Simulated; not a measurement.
# AlZnNO: the cost of one run

Method: DFT PBEsol, scalar-relativistic, plane waves, PAW, and further levels as typed in the inputs.

## Step 1: Starting point

Symmetry: Pmc2_1, No. 26, orthorhombic system. The conventional cell has a = 3.110 Å, b = 32.320 Å, c = 4.980 Å, α = 90.00°, β = 90.00°, γ = 90.00°. Al (site symmetry m) has 3 N at 1.89 Å and 1 O at 1.89 Å as nearest neighbours. N (site symmetry m) is surrounded by 3 Al at 1.89 Å and 1 Zn at 1.89 Å. Al (site symmetry m) is surrounded by 4 N at 1.89 Å. N (site symmetry m) is surrounded by 4 Al at 1.89 Å. Only part of the 24 independent sites is listed.

Coordinates:

```
CELL_PARAMETERS angstrom
3.11000 0.00000 0.00000
0.00000 4.98000 0.00000
0.00000 0.00000 32.32007
ATOMIC_POSITIONS crystal
Al 0.00000 0.00000 0.00000
N 0.00000 0.38000 0.00000
Al 0.50000 0.50000 0.02778
N 0.50000 0.88000 0.02778
Al 0.50000 0.00000 0.08333
N 0.50000 0.38000 0.08333
Al 0.00000 0.50000 0.11111
N 0.00000 0.88000 0.11111
Al 0.00000 0.00000 0.16667
N 0.00000 0.38000 0.16667
Al 0.50000 0.50000 0.19444
N 0.50000 0.88000 0.19444
Al 0.50000 0.00000 0.25000
N 0.50000 0.38000 0.25000
Al 0.00000 0.50000 0.27778
N 0.00000 0.88000 0.27778
Al 0.00000 0.00000 0.33333
N 0.00000 0.38000 0.33333
Al 0.50000 0.50000 0.36111
N 0.50000 0.88000 0.36111
Al 0.50000 0.00000 0.41667
N 0.50000 0.38000 0.41667
Al 0.00000 0.50000 0.44444
N 0.00000 0.88000 0.44444
Zn 0.00000 0.00000 0.50000
O 0.00000 0.38000 0.50000
Zn 0.50000 0.50000 0.52778
O 0.50000 0.88000 0.52778
Zn 0.50000 0.00000 0.58333
O 0.50000 0.38000 0.58333
Zn 0.00000 0.50000 0.61111
O 0.00000 0.88000 0.61111
Zn 0.00000 0.00000 0.66667
O 0.00000 0.38000 0.66667
Zn 0.50000 0.50000 0.69444
O 0.50000 0.88000 0.69444
Zn 0.50000 0.00000 0.75000
O 0.50000 0.38000 0.75000
Zn 0.00000 0.50000 0.77778
O 0.00000 0.88000 0.77778
Zn 0.00000 0.00000 0.83333
O 0.00000 0.38000 0.83333
Zn 0.50000 0.50000 0.86111
O 0.50000 0.88000 0.86111
Zn 0.50000 0.00000 0.91667
O 0.50000 0.38000 0.91667
Zn 0.00000 0.50000 0.94444
O 0.00000 0.88000 0.94444
```

## Step 2: Relaxing cell and atoms: Al12Zn12N12O12 interface cell, no spin

Input file input.yaml:

```yaml
crystal:
  lattice:
    - [3.11, 0.0, 0.0]
    - [0.0, 4.98, 0.0]
    - [0.0, 0.0, 32.3200680692]
  atoms:
    - { symbol: Al, position: [0.0, 0.0, 0.0] }
    - { symbol: "N", position: [0.0, 0.38, 0.0] }
    - { symbol: Al, position: [0.5, 0.5, 0.0277777778] }
    - { symbol: "N", position: [0.5, 0.88, 0.0277777778] }
    - { symbol: Al, position: [0.5, 0.0, 0.0833333333] }
    - { symbol: "N", position: [0.5, 0.38, 0.0833333333] }
    - { symbol: Al, position: [0.0, 0.5, 0.1111111111] }
    - { symbol: "N", position: [0.0, 0.88, 0.1111111111] }
    - { symbol: Al, position: [0.0, 0.0, 0.1666666667] }
    - { symbol: "N", position: [0.0, 0.38, 0.1666666667] }
    - { symbol: Al, position: [0.5, 0.5, 0.1944444444] }
    - { symbol: "N", position: [0.5, 0.88, 0.1944444444] }
    - { symbol: Al, position: [0.5, 0.0, 0.25] }
    - { symbol: "N", position: [0.5, 0.38, 0.25] }
    - { symbol: Al, position: [0.0, 0.5, 0.2777777778] }
    - { symbol: "N", position: [0.0, 0.88, 0.2777777778] }
    - { symbol: Al, position: [0.0, 0.0, 0.3333333333] }
    - { symbol: "N", position: [0.0, 0.38, 0.3333333333] }
    - { symbol: Al, position: [0.5, 0.5, 0.3611111111] }
    - { symbol: "N", position: [0.5, 0.88, 0.3611111111] }
    - { symbol: Al, position: [0.5, 0.0, 0.4166666667] }
    - { symbol: "N", position: [0.5, 0.38, 0.4166666667] }
    - { symbol: Al, position: [0.0, 0.5, 0.4444444444] }
    - { symbol: "N", position: [0.0, 0.88, 0.4444444444] }
    - { symbol: Zn, position: [0.0, 0.0, 0.5] }
    - { symbol: O, position: [0.0, 0.38, 0.5] }
    - { symbol: Zn, position: [0.5, 0.5, 0.5277777778] }
    - { symbol: O, position: [0.5, 0.88, 0.5277777778] }
    - { symbol: Zn, position: [0.5, 0.0, 0.5833333333] }
    - { symbol: O, position: [0.5, 0.38, 0.5833333333] }
    - { symbol: Zn, position: [0.0, 0.5, 0.6111111111] }
    - { symbol: O, position: [0.0, 0.88, 0.6111111111] }
    - { symbol: Zn, position: [0.0, 0.0, 0.6666666667] }
    - { symbol: O, position: [0.0, 0.38, 0.6666666667] }
    - { symbol: Zn, position: [0.5, 0.5, 0.6944444444] }
    - { symbol: O, position: [0.5, 0.88, 0.6944444444] }
    - { symbol: Zn, position: [0.5, 0.0, 0.75] }
    - { symbol: O, position: [0.5, 0.38, 0.75] }
    - { symbol: Zn, position: [0.0, 0.5, 0.7777777778] }
    - { symbol: O, position: [0.0, 0.88, 0.7777777778] }
    - { symbol: Zn, position: [0.0, 0.0, 0.8333333333] }
    - { symbol: O, position: [0.0, 0.38, 0.8333333333] }
    - { symbol: Zn, position: [0.5, 0.5, 0.8611111111] }
    - { symbol: O, position: [0.5, 0.88, 0.8611111111] }
    - { symbol: Zn, position: [0.5, 0.0, 0.9166666667] }
    - { symbol: O, position: [0.5, 0.38, 0.9166666667] }
    - { symbol: Zn, position: [0.0, 0.5, 0.9444444444] }
    - { symbol: O, position: [0.0, 0.88, 0.9444444444] }
scf:
  occupations: { method: gaussian, width: 0.02 }
output:
  forces: true
  stress: true
  write_density: true
  write_potential: true
  elf: true
  volumetric_format: npy
kpoints:
  mp_grid: { grid: [6, 4, 1] }
hamiltonian:
  xc: pbesol
relax:
  f_tol: 0.015
  max_steps: 120
  cell: { fix: [a, b, angles] }
```

The run is started by

```console
$ dft run input.yaml --threads 4 --pin off --max-ram 11776MiB --backend cpu --events-out ev --progress --plain --runs-dir out
```

**Question.** How long does this run take on 4 threads of Intel Xeon at 2.70GHz, shared host, and how much memory does it need?

About 8 min, with a peak of 2.8 GiB.
